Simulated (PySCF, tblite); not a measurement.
# C₂H₁₂AlNSi₂: geometry, infrared bands and NMR shifts

Wanted: the infrared bands and NMR shifts of C₂H₁₂AlNSi₂ (`C[SiH2][N]([AlH2])C[SiH3]`), by calculation.

Computed with tblite 0.8.0 and PySCF 2.14.0, with density-fitted response routines of our own, on a single molecule in the gas phase. Atoms count from 0, in the outputs and in this text.

## (1) The starting structure

18 atoms, charge 0, multiplicity 1; geometry from: force field or distance geometry start.

Bonds of the start (Å): C0–Si1 1.86, Si1–N2 1.81, N2–Al3 1.92, N2–C4 1.46, C4–Si5 1.88, C0–H6 1.12, C0–H7 1.10, C0–H8 1.11, Si1–H9 1.48, Si1–H10 1.48, Al3–H11 1.61, Al3–H12 1.59, C4–H13 1.11, C4–H14 1.11, Si5–H15 1.46, Si5–H16 1.47, Si5–H17 1.47.

## (2) Relaxing the molecule with GFN2-xTB

What the job is given:

```
{"job": {"kind": "relax", "xc": "GFN2-xTB", "basis": "xTB"}, "charge": 0, "multiplicity": 1}
C     -2.386300    -0.148300    -1.306600
Si    -1.667100    -0.061300     0.401200
N      0.068800     0.454900     0.326200
Al     0.546900     0.962500     2.118500
C      0.893000    -0.637700    -0.189700
Si     2.518600     0.026000    -0.855200
H     -3.473800    -0.386500    -1.236500
H     -1.875700    -0.924400    -1.895000
H     -2.266500     0.834300    -1.803500
H     -2.451400     0.904800     1.193600
H     -1.756700    -1.389000     1.049200
H      0.464200    -0.130400     3.299700
H      1.037500     2.441700     2.447800
H      1.086400    -1.417200     0.570600
H      0.407100    -1.116200    -1.068100
H      2.254200     1.039700    -1.873100
H      3.299100    -1.074900    -1.433300
H      3.293000     0.628400     0.242500
```

The run is started by

```sh
$ OMP_NUM_THREADS=1 python probes_run.py task.json out
```

One launch serves the whole session: the jobs run in the order shown.

Output:

```text
step      E/eV     max force
  0    -486.03228    2.128
  1    -486.16768    1.362
  2    -486.25507    0.757
  3    -486.29517    0.607
  4    -486.33586    0.411
  5    -486.34759    0.298
  6    -486.35998    0.288
  7    -486.37251    0.381
  8    -486.38697    0.422
  9    -486.40012    0.327
 10    -486.41124    0.249
 11    -486.42295    0.342
 12    -486.43702    0.485
 13    -486.45150    0.477
 14    -486.46600    0.358
 15    -486.48010    0.231
 16    -486.49097    0.298
 17    -486.50004    0.375
 18    -486.51063    0.335
 19    -486.52218    0.326
 20    -486.53407    0.341
 21    -486.54502    0.239
 22    -486.55371    0.262
 23    -486.56082    0.171
 24    -486.56806    0.249
 25    -486.57586    0.231
 26    -486.58371    0.322
 27    -486.59097    0.313
 28    -486.59713    0.184
 29    -486.60210    0.165
 30    -486.60661    0.210
 31    -486.61131    0.203
 32    -486.61523    0.154
 33    -486.61804    0.134
 34    -486.62031    0.143
 35    -486.62266    0.210
 36    -486.62614    0.230
 37    -486.62957    0.167
 38    -486.63245    0.134
 39    -486.63440    0.099
 40    -486.63639    0.158
 41    -486.63888    0.165
 42    -486.64148    0.127
 43    -486.64334    0.094
 44    -486.64446    0.093
 45    -486.64543    0.108
 46    -486.64655    0.088
 47    -486.64770    0.085
 48    -486.64878    0.074
 49    -486.64986    0.089
 50    -486.65109    0.093
 51    -486.65253    0.101
 52    -486.65410    0.109
 53    -486.65577    0.103
 54    -486.65769    0.115
 55    -486.65982    0.124
 56    -486.66171    0.094
 57    -486.66325    0.090
 58    -486.66491    0.125
 59    -486.66730    0.170
 60    -486.67059    0.209
 61    -486.67387    0.181
 62    -486.67617    0.095
 63    -486.67761    0.094
 64    -486.67901    0.106
 65    -486.68144    0.135
 66    -486.68472    0.135
 67    -486.68741    0.120
 68    -486.68907    0.108
 69    -486.69019    0.086
 70    -486.69101    0.060
 71    -486.69165    0.048
 72    -486.69234    0.064
 73    -486.69282    0.068
 74    -486.69329    0.059
 75    -486.69380    0.049
 76    -486.69432    0.047
 77    -486.69469    0.038
 78    -486.69489    0.028
 79    -486.69499    0.019
 80    -486.69507    0.023
 81    -486.69517    0.029
 82    -486.69532    0.039
 83    -486.69553    0.041
 84    -486.69582    0.038
 85    -486.69619    0.045
 86    -486.69663    0.054
 87    -486.69709    0.047
 88    -486.69746    0.045
 89    -486.69776    0.041
 90    -486.69813    0.044
 91    -486.69867    0.056
 92    -486.69948    0.075
 93    -486.70041    0.070
 94    -486.70121    0.065
 95    -486.70184    0.059
 96    -486.70260    0.070
 97    -486.70376    0.098
 98    -486.70509    0.102
 99    -486.70588    0.085
100    -486.70676    0.063
101    -486.70728    0.043
102    -486.70796    0.065
103    -486.70841    0.054
104    -486.70883    0.034
105    -486.70902    0.030
106    -486.70924    0.033
107    -486.70949    0.035
108    -486.70975    0.035
109    -486.70998    0.030
110    -486.71020    0.029
111    -486.71040    0.024
112    -486.71054    0.022
113    -486.71063    0.021
114    -486.71072    0.018
115    -486.71080    0.020
116    -486.71093    0.031
117    -486.71109    0.037
118    -486.71127    0.033
119    -486.71142    0.026
120    -486.71153    0.024
121    -486.71167    0.030
122    -486.71187    0.039
123    -486.71213    0.047
124    -486.71238    0.035
125    -486.71253    0.025
126    -486.71261    0.021
127    -486.71267    0.020
128    -486.71274    0.023
129    -486.71281    0.023
130    -486.71287    0.023
131    -486.71293    0.023
132    -486.71301    0.021
133    -486.71310    0.022
134    -486.71319    0.026
135    -486.71324    0.018
136    -486.71328    0.014
137    -486.71331    0.012
138    -486.71333    0.008
```

The steps of the relaxation: (not every step is listed)

```tsv
step	energy from step 0 (eV)	largest force (eV/Å)
0	0.0000	2.1283
1	-0.1354	1.3620
2	-0.2228	0.7573
3	-0.2629	0.6066
4	-0.3036	0.4110
5	-0.3153	0.2980
6	-0.3277	0.2877
7	-0.3402	0.3813
8	-0.3547	0.4216
20	-0.5018	0.3412
32	-0.5829	0.1544
44	-0.6122	0.0928
56	-0.6294	0.0939
68	-0.6568	0.1079
80	-0.6628	0.0230
92	-0.6672	0.0754
104	-0.6765	0.0338
116	-0.6787	0.0314
128	-0.6805	0.0231
133	-0.6808	0.0221
134	-0.6809	0.0263
135	-0.6810	0.0180
136	-0.6810	0.0140
137	-0.6810	0.0120
138	-0.6810	0.0085
```

Close pairs (by a distance rule), those that changed most:

```tsv
bond	before (Å)	after (Å)	change (Å)
N2–Al3	1.923	1.810	-0.114
Si1–N2	1.813	1.742	-0.070
Al3–H11	1.611	1.545	-0.067
C0–Si1	1.855	1.901	+0.046
Al3–H12	1.593	1.548	-0.045
C0–H6	1.115	1.086	-0.030
Si5–H17	1.472	1.493	+0.021
C0–H8	1.108	1.087	-0.021
```

The final coordinates are the input of the step that follows.

## (3) Vibrational analysis with GFN2-xTB

What the job is given:

```
{"job": {"kind": "ir", "xc": "GFN2-xTB", "basis": "xTB"}, "charge": 0, "multiplicity": 1}
C     -2.512982    -0.050200    -1.153834
Si    -1.690596    -0.425573     0.518861
N      0.006949    -0.032893     0.506916
Al     0.700905     1.180659     1.656048
C      0.844679    -0.761021    -0.454133
Si     2.593924    -0.027746    -0.458338
H     -3.593346    -0.113556    -1.069205
H     -2.207557    -0.753082    -1.924262
H     -2.266563     0.949694    -1.500793
H     -2.211027     0.444502     1.588874
H     -1.881451    -1.852861     0.824566
H      0.816187     0.861916     3.163188
H      1.020910     2.616207     1.173708
H      0.874153    -1.824914    -0.187877
H      0.403119    -0.711831    -1.455531
H      2.657103     1.182456    -1.280588
H      3.565216    -1.021908    -0.919649
H      2.871616     0.346467     0.960393
```

Output:

```text
mode    cm-1     km/mol
  1      47.4      0.06
  2      59.2      0.07
  3      90.0      0.33
  4     109.8      0.06
  5     120.9      1.71
  6     134.0      3.11
  7     167.0      3.05
  8     208.4     11.18
  9     246.1      5.22
 10     267.1     15.06
 11     427.3     32.35
 12     457.6     47.73
 13     467.5    193.62
 14     498.3     63.54
 15     538.3    265.52
 16     578.3     55.76
 17     609.5    104.33
 18     684.3    144.55
 19     734.6     78.45
 20     747.9     31.81
 21     752.8     88.15
 22     759.4    338.76
 23     771.6     32.83
 24     783.8    203.44
 25     798.0    196.31
 26     804.5    442.29
 27     819.5    157.15
 28     834.9    128.34
 29     922.5    457.79
 30    1098.6    102.19
 31    1169.3     10.39
 32    1266.3      8.20
 33    1369.4     16.70
 34    1478.6      1.36
 35    1487.2      0.81
 36    1493.4      0.61
 37    1759.1    347.62
 38    1780.7    195.79
 39    1989.7    456.97
 40    2149.3    387.34
 41    2176.3    294.25
 42    2250.8    193.45
 43    2259.1    419.53
 44    2865.1     63.05
 45    2904.8     42.66
 46    3030.7     33.29
 47    3032.1     23.11
 48    3047.1     28.36
```

Which atoms move in the most intense modes:

```tsv
cm⁻¹	km/mol	atoms
759	338.8	H10 29 %, H9 23 %, Si1 21 %
804	442.3	H11 25 %, H12 24 %, H17 11 %
922	457.8	N2 68 %, Si1 18 %
1759	347.6	H12 86 %
1990	457.0	H17 97 %
2149	387.3	H9 96 %
2176	294.2	H10 96 %
2259	419.5	H16 88 %
```

## (4) Shielding tensors: PBE0/pcSseg-1

Settings changed since step 3:

```diff
@@ -1,2 +1,2 @@
-{"job": {"kind": "ir", "xc": "GFN2-xTB", "basis": "xTB"}, "charge": 0, "multiplicity": 1}
+{"job": {"kind": "nmr", "xc": "PBE0", "basis": "pcSseg-1"}, "charge": 0, "multiplicity": 1}
 C     -2.512982    -0.050200    -1.153834
```

With the program's defaults for keys left out, this is: GIAO PBE0/pcSseg-1 NMR shielding, non-relativistic, gas phase.

Output:

```text
coarse grid: 15552 points
cycle   1  E = -958.9330073777  dE =  1.391e-01  |g| = 5.513e-01  |ddm| = 3.718e+00
cycle   2  E = -958.8457933339  dE =  8.721e-02  |g| = 8.189e-01  |ddm| = 1.332e+00
cycle   3  E = -959.0025877834  dE = -1.568e-01  |g| = 1.132e-01  |ddm| = 9.450e-01
cycle   4  E = -959.0052480960  dE = -2.660e-03  |g| = 3.627e-02  |ddm| = 1.261e-01
cycle   5  E = -959.0055712850  dE = -3.232e-04  |g| = 7.115e-03  |ddm| = 3.747e-02
cycle   6  E = -959.0055830698  dE = -1.178e-05  |g| = 1.133e-03  |ddm| = 8.178e-03
cycle   7  E = -959.0055833837  dE = -3.139e-07  |g| = 4.460e-04  |ddm| = 1.561e-03
final grid: 133616 points
cycle   8  E = -959.0368974735  dE = -1.682e-05  |g| = 7.029e-03  |ddm| = 1.893e-02
cycle   9  E = -959.0368862432  dE =  1.123e-05  |g| = 9.793e-03  |ddm| = 1.559e-02
cycle  10  E = -959.0369092932  dE = -2.305e-05  |g| = 1.167e-03  |ddm| = 9.622e-03
cycle  11  E = -959.0369095788  dE = -2.856e-07  |g| = 2.232e-04  |ddm| = 1.081e-03
cycle  12  E = -959.0369095899  dE = -1.104e-08  |g| = 3.607e-05  |ddm| = 2.361e-04
cycle  13  E = -959.0369095901  dE = -2.669e-10  |g| = 1.466e-05  |ddm| = 5.421e-05
converged SCF energy = -959.0369095901

GIAO shielding tensors (ppm)
atom      isotropic    diamagn.    paramagn.     s11        s22        s33       span
  0 C      190.532     254.102     -63.570    175.362    192.968    203.265     27.903
  1 Si     385.976     881.223    -495.246    313.471    409.344    435.114    121.643
  2 N      236.735     328.081     -91.346    218.663    221.529    270.013     51.350
  3 Al     355.407     797.460    -442.053    305.130    375.208    385.882     80.752
  4 C      155.442     247.497     -92.055    130.497    143.470    192.359     61.862
  5 Si     405.752     880.145    -474.393    358.214    401.269    457.772     99.558
  6 H       31.727      28.366       3.361     27.602     28.100     39.478     11.875
  7 H       30.946      31.648      -0.703     26.468     29.724     36.645     10.177
  8 H       31.712      32.154      -0.442     27.232     29.482     38.422     11.190
  9 H       26.973      30.776      -3.803     22.758     26.136     32.024      9.265
 10 H       26.814      29.977      -3.164     22.581     25.613     32.246      9.665
 11 H       26.723      30.125      -3.401     23.702     24.431     32.038      8.336
 12 H       26.523      30.386      -3.863     23.789     24.415     31.364      7.575
 13 H       28.735      30.723      -1.988     23.911     27.155     35.139     11.228
 14 H       28.749      32.459      -3.710     23.426     29.405     33.415      9.989
 15 H       27.081      29.445      -2.364     24.060     25.415     31.769      7.709
 16 H       27.294      28.386      -1.091     24.097     24.758     33.028      8.931
 17 H       27.789      29.906      -2.118     24.445     27.314     31.606      7.161
```

Run time: 31 s. Hardware: 1 thread of Arm Neoverse V1, shared host; peak memory 0.88 GiB.

Shifts follow as δ = σ(reference) − σ, with reference shieldings (ppm) from runs at the same level and on the same kind of geometry: ¹H TMS 31.72, ¹³C TMS 186.9, ²⁹Si TMS 349.2, ¹⁵N NH3 267.7, ²⁷Al AlH4- 490.0. The references are single molecules in the gas phase, so shifts against H2O, NH3, PH3, H3PO4 or CFCl3 are not on the usual liquid scales and can be off by tens of ppm. Shifts against hydride references such as AlH4− lie on their own scale. Atoms listed in one row are averaged.

```tsv
atoms	environment	σ (ppm)	δ (ppm)
C4	sp3 CH2 bonded to N and Si	155.4	31.5
C0	methyl carbon bonded to Si	190.5	-3.6
H11, H12	hydrogen on an aluminium bonded to N	26.62	5.09
H9, H10	hydrogen on a silicon bonded to C, N	26.89	4.82
H15, H16, H17	hydrogen on a silicon bonded to C	27.39	4.33
H13, H14	hydrogen on an sp3 CH2 bonded to N and Si	28.74	2.98
H6, H7, H8	hydrogen on a methyl carbon bonded to Si	31.46	0.26
Si1	silicon bonded to C, N, 2 H	386.0	-36.8
Si5	silicon bonded to C, 3 H	405.8	-56.6
N2	nitrogen bonded to C, Al, Si	236.7	31.0
Al3	aluminium bonded to N, 2 H	355.4	134.6
```

Charges from the same density, by scheme (e):

```tsv
atoms	Mulliken	IAO	Hirshfeld	ESP fit
C0	-0.64	-0.73	-0.22	-0.47
Si1	0.78	0.89	0.36	0.58
N2	-1.01	-0.82	-0.33	-0.65
Al3	0.90	0.77	0.46	0.90
C4	-0.25	-0.41	-0.11	-0.21
Si5	0.44	0.62	0.34	0.35
```

Mayer bond orders: C0–Si1 0.94, Si1–N2 0.93, N2–Al3 0.84, N2–C4 0.94, C4–Si5 0.93.

## (5) Outcome

```
                                                              quantity                             value
                             strongest single infrared mode (GFN2-xTB)              922 cm⁻¹, 458 km/mol
                                          zero-point energy (GFN2-xTB)                     75.8 kcal/mol
                                ¹³C shifts against TMS (PBE0/pcSseg-1)                    31.5, -3.6 ppm
¹H shifts against TMS (PBE0/pcSseg-1, means over atoms taken as alike)  5.09, 4.82, 4.33, 2.98, 0.26 ppm
                               ²⁹Si shifts against TMS (PBE0/pcSseg-1)                  -36.8, -56.6 ppm
                                ¹⁵N shifts against NH3 (PBE0/pcSseg-1)                          31.0 ppm
                             ²⁷Al shifts against AlH4- (PBE0/pcSseg-1)                         134.6 ppm
```

What this shows: The optimisation took 138 steps and gained 0.681 eV; among the close pairs (by a distance rule), N2–Al3 changed most, from 1.923 to 1.810 Å. All 48 modes are real, so the xTB geometry is a minimum. The strongest single mode, at 922 cm⁻¹, moves mainly N2. Unscaled tight-binding wavenumbers are off by several per cent, some by more. Its intensities can rank the bands wrongly. C4 (sp3 CH2 bonded to N and Si) lies farthest downfield among carbon, at 31.5 ppm; pulled downfield by the heteroatom. At PBE0/pcSseg-1: Shielding is most anisotropic at Si1 (span 122 ppm, paramagnetic term -495 ppm).
